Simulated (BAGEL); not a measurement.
**SiHCl2F (SMILES F[SiH](Cl)Cl) at PBE0/def2-SVPD (density fitting with qzvpp-jkfit)**

Aim: the energy change on altering one bond length of SiHCl2F at PBE0/def2-SVPD (density fitting with qzvpp-jkfit), from 2 runs. 

The calculation is run with BAGEL 1.2.2.

1 further run of the same task is left out (set aside as unsound or not needed). Runs told in other sessions of the task aren't counted.

## Step 1: The structure to begin with

The species is SiHCl2F (5 atoms), meant as a singlet with charge 0. SMILES: `F[SiH](Cl)Cl`. Geometry: relaxed at PBE0-D4/def2-TZVP.

Bond lengths: F1–Si2 1.581 Å, Si2–Cl3 2.024 Å, Si2–Cl4 2.024 Å, Si2–H5 1.467 Å. Angles: F1–Si2–Cl3 108.4°, F1–Si2–Cl4 108.4°, Cl3–Si2–Cl4 110.2°, F1–Si2–H5 109.1°, Cl3–Si2–H5 110.4°, Cl4–Si2–H5 110.4°.

## Step 2: The energy at PBE0/def2-SVPD (density fitting with qzvpp-jkfit)

The input, dft.json:

```json
{ "bagel" : [

{
  "title" : "molecule",
  "basis" : "def2-svpd.json",
  "df_basis" : "qzvpp-jkfit",
  "angstrom" : true,
  "geometry" : [
    { "atom" : "F", "xyz" : [       0.035500,      -0.682700,       1.466900 ] },
    { "atom" : "Si", "xyz" : [       0.115700,      -0.048400,       0.020800 ] },
    { "atom" : "Cl", "xyz" : [      -0.511900,       1.872300,       0.131500 ] },
    { "atom" : "Cl", "xyz" : [      -1.092800,      -1.108700,      -1.208300 ] },
    { "atom" : "H", "xyz" : [       1.503300,      -0.106100,      -0.452400 ] }
  ]
},

{
  "title" : "ks",
  "xc_func" : "pbe0"
},

{
  "title" : "print",
  "file" : "orbitals.molden",
  "orbitals" : true
}

]}
```

The basis set def2-SVPD is read from a file made from the Basis Set Exchange's data (not shown).

On the command line:

```bash
$ BAGEL_NUM_THREADS=1 BAGEL dft.json > dft.out
```

Standard output:

```text
* using 1 threads per process

  ===============================================================
  ===============================================================

  *** Geometry ***

  { "atom" : "F", "xyz" : [      0.067085,     -1.290116,      2.772039 ] },
  { "atom" : "Si", "xyz" : [      0.218641,     -0.091463,      0.039306 ] },
  { "atom" : "Cl", "xyz" : [     -0.967351,      3.538134,      0.248499 ] },
  { "atom" : "Cl", "xyz" : [     -2.065093,     -2.095139,     -2.283356 ] },
  { "atom" : "H", "xyz" : [      2.840825,     -0.200500,     -0.854912 ] },

  Number of auxiliary basis functions:      479

  Since a DF basis is specified, we compute 2- and 3-index integrals:
    o Being stored without compression. Storage requirement is 0.046 GB

  Number of basis functions:      109
  Number of electrons      :       58

    * METHOD: MOLECULE                             0.19

  *** Kohn-Sham DFT ***

    * Removing 8737 points whose weight is below 1.00e-10
    * Grid points: 65793

  === Nuclear Repulsion ===
   281.0984981969

       - DIIS with orbital gradients will be used.

  === KS iteration (pbe0 / def2-svpd.json) ===
      0      -1285.92048007          0.10299404           0.30
      1      -1281.42776104          0.12443494           0.29
      2      -1300.26552111          0.08094426           0.29
      3      -1308.98873193          0.02905831           0.30
      4      -1309.39945966          0.01490799           0.29
      5      -1309.52222552          0.00539992           0.30
      6      -1309.53965670          0.00068514           0.29
      7      -1309.53993057          0.00021121           0.29
      8      -1309.53995687          0.00003727           0.29
      9      -1309.53995770          0.00000465           0.30
     10      -1309.53995772          0.00000278           0.30
     11      -1309.53995773          0.00000089           0.30
     12      -1309.53995773          0.00000013           0.29
     13      -1309.53995773          0.00000009           0.29
     14      -1309.53995773          0.00000001           0.29
     15      -1309.53995773          0.00000001           0.30
    * SCF iteration converged.

    * Permanent dipole moment:
           (   -0.345785,    -0.050094,     0.261256) a.u.

    * METHOD: KS                                   4.89

    * METHOD: PRINT                                0.02

  ===============================================================
```

Run time: 5.4 s. Hardware: 1 thread of Arm Neoverse V2, shared host; peak memory 0.37 GiB.

## Step 3: The distorted shape at the same level

The input, dft.json:

```json
{ "bagel": [

{
  "title": "molecule",
  "basis": "def2-svpd.json",
  "df_basis": "qzvpp-jkfit",
  "angstrom": "true",
  "geometry": [
    { "atom": "F", "xyz": [   -0.380816,   -0.665389,    1.608872 ] },
    { "atom": "Si", "xyz": [   -0.300616,   -0.031089,    0.162772 ] },
    { "atom": "Cl", "xyz": [   -0.928216,    1.889611,    0.273472 ] },
    { "atom": "Cl", "xyz": [   -1.509116,   -1.091389,   -1.066328 ] },
    { "atom": "H", "xyz": [    1.503300,   -0.106100,   -0.452400 ] }
  ]
},
{
  "title": "ks",
  "xc_func": "pbe0"
},
{
  "title": "print",
  "file": "orbitals.molden",
  "orbitals": "true"
}

]}
```

The basis set def2-SVPD is read from a file made from the Basis Set Exchange's data (not shown).

On the command line:

```bash
$ BAGEL_NUM_THREADS=1 BAGEL dft.json > dft.out
```

Standard output:

```text
* using 1 threads per process

  ===============================================================
  ===============================================================

  *** Geometry ***

  { "atom" : "F", "xyz" : [     -0.719638,     -1.257403,      3.040327 ] },
  { "atom" : "Si", "xyz" : [     -0.568082,     -0.058750,      0.307595 ] },
  { "atom" : "Cl", "xyz" : [     -1.754074,      3.570847,      0.516787 ] },
  { "atom" : "Cl", "xyz" : [     -2.851816,     -2.062426,     -2.015068 ] },
  { "atom" : "H", "xyz" : [      2.840825,     -0.200500,     -0.854912 ] },

  Number of auxiliary basis functions:      479

  Since a DF basis is specified, we compute 2- and 3-index integrals:
    o Being stored without compression. Storage requirement is 0.046 GB

  Number of basis functions:      109
  Number of electrons      :       58

    * METHOD: MOLECULE                             0.19

  *** Kohn-Sham DFT ***

    * Removing 8425 points whose weight is below 1.00e-10
    * Grid points: 66105

  === Nuclear Repulsion ===
   279.0222421519

       - DIIS with orbital gradients will be used.

  === KS iteration (pbe0 / def2-svpd.json) ===
      0      -1286.13717946          0.10197358           0.29
      1      -1279.32986690          0.12674700           0.28
      2      -1300.34636055          0.07985401           0.29
      3      -1308.80928490          0.02901785           0.28
      4      -1309.33835117          0.01559727           0.29
      5      -1309.48791629          0.00486628           0.29
      6      -1309.50161037          0.00068022           0.29
      7      -1309.50188874          0.00016972           0.29
      8      -1309.50190609          0.00005686           0.29
      9      -1309.50190847          0.00001925           0.29
     10      -1309.50190877          0.00000300           0.29
     11      -1309.50190878          0.00000142           0.29
     12      -1309.50190878          0.00000024           0.29
     13      -1309.50190878          0.00000014           0.29
     14      -1309.50190878          0.00000003           0.29
     15      -1309.50190878          0.00000001           0.29
     16      -1309.50190878          0.00000000           0.29
    * SCF iteration converged.

    * Permanent dipole moment:
           (   -0.158742,    -0.070840,     0.226305) a.u.

    * METHOD: KS                                   5.09

    * METHOD: PRINT                                0.02

  ===============================================================
```

It took 5.7 s on 1 thread of Arm Neoverse V2, shared host; peak memory 0.38 GiB.

## Step 4: What came out

At PBE0/def2-SVPD (density fitting with qzvpp-jkfit):

```
                                                          quantity           value
                                         first shape: total energy  -1309.53996 Eh
                                        first shape: dipole moment          1.11 D
                                          first shape: HOMO energy        -9.77 eV
                                          first shape: LUMO energy        -0.07 eV
                                        first shape: HOMO–LUMO gap         9.71 eV
                                     distorted shape: total energy  -1309.50191 Eh
                                    distorted shape: dipole moment          0.73 D
                                      distorted shape: HOMO energy        -9.28 eV
                                      distorted shape: LUMO energy        -1.17 eV
                                    distorted shape: HOMO–LUMO gap         8.10 eV
energy change with the Si2–H5 bond stretched from 1.467 to 1.907 Å        1.035 eV
```

What this shows: With the Si2–H5 bond stretched from 1.467 to 1.907 Å the energy rises by 1.04 eV (24 kcal/mol). The first shape isn't relaxed at this level, so the change isn't measured from a minimum.
